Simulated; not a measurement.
# Fe3PO7 (Grattarolaite): the cost of one run

Program: an electronic-structure code. Level of theory: DFT PBE+U (U_eff = 4 eV on Fe 3d), scalar-relativistic, plane waves, PAW. These are calculated values, not measurements.

## 1. The starting structure

The structure is trigonal, space group R3m (No. 160). The conventional cell has a = 8.006 Å, b = 8.006 Å, c = 6.863 Å, α = 90.00°, β = 90.00°, γ = 120.00°. Fe (site symmetry m) has 5 O at 1.89 to 2.19 Å as nearest neighbours. P (site symmetry 3m) has 4 O at 1.50 to 1.57 Å as nearest neighbours. O (site symmetry 3m) is surrounded by 1 P at 1.57 Å and 3 Fe at 2.19 Å. O (site symmetry m) has 3 Fe at 1.89 to 1.92 Å as nearest neighbours. Around O (site symmetry m) lie 1 P at 1.50 Å and 1 Fe at 1.92 Å.

Structure file:

```xyz
11
Lattice="4.0030 2.3111 2.2877 -4.0030 2.3111 2.2877 0.0000 -4.6223 2.2877" Properties=species:S:1:pos:R:3 pbc="T T T"
Fe    1.5652   -0.9037    2.8081
Fe    0.0000    1.8073    2.8081
Fe   -1.5652   -0.9037    2.8081
P     0.0000    0.0000    0.0000
O     0.0000    0.0000    1.5709
O    -1.5103    0.8720    3.5363
O     0.0000   -1.7440    3.5363
O     1.5103    0.8720    3.5363
O     2.7581   -1.5924    4.1407
O     0.0000    3.1847    4.1407
O    -2.7581   -1.5924    4.1407
```

The moments start at Fe 5.00 μB.

## 2. First run, at the start cell

input.yaml

```yaml
crystal:
  lattice:
    - [4.003, 2.3111331276, 2.2876666667]
    - [-4.003, 2.3111331276, 2.2876666667]
    - [0.0, -4.6222662551, 2.2876666667]
  atoms:
    - { symbol: Fe, position: [0.5395, 0.1485, 0.5395], spin: 5.0 }
    - { symbol: Fe, position: [0.5395, 0.5395, 0.1485], spin: 5.0 }
    - { symbol: Fe, position: [0.1485, 0.5395, 0.5395], spin: 5.0 }
    - { symbol: P, position: [0.0, 0.0, 0.0] }
    - { symbol: O, position: [0.2289, 0.2289, 0.2289] }
    - { symbol: O, position: [0.3895, 0.7668, 0.3895] }
    - { symbol: O, position: [0.3895, 0.3895, 0.7668] }
    - { symbol: O, position: [0.7668, 0.3895, 0.3895] }
    - { symbol: O, position: [0.833, 0.144, 0.833] }
    - { symbol: O, position: [0.833, 0.833, 0.144] }
    - { symbol: O, position: [0.144, 0.833, 0.833] }
basis:
  ecutwfc: 420
  ecutrho_ratio: 4
kpoints:
  mp_grid: { grid: [3, 3, 3] }
hamiltonian:
  xc: pbe
  hubbard: { sites: [{ species: Fe, l: d, u_eff: 4.0 }] }
scf:
  occupations: { method: gaussian, width: 0.05 }
output:
  forces: true
  stress: true
  eigenvalues: true
  populations: true
  hubbard: { sites: [{ species: Fe, l: d }] }
magnetization:
  spin_polarized: true
```

Started as:

```console
$ dft run input.yaml --threads 8 --pin off --max-ram 22528MiB --backend cpu --events-out ev --progress --plain --runs-dir out
```

Q: Estimate wall time and peak memory on 8 threads of Arm Neoverse V1, shared host.

About 4.1 s, with a peak of 0.66 GiB.
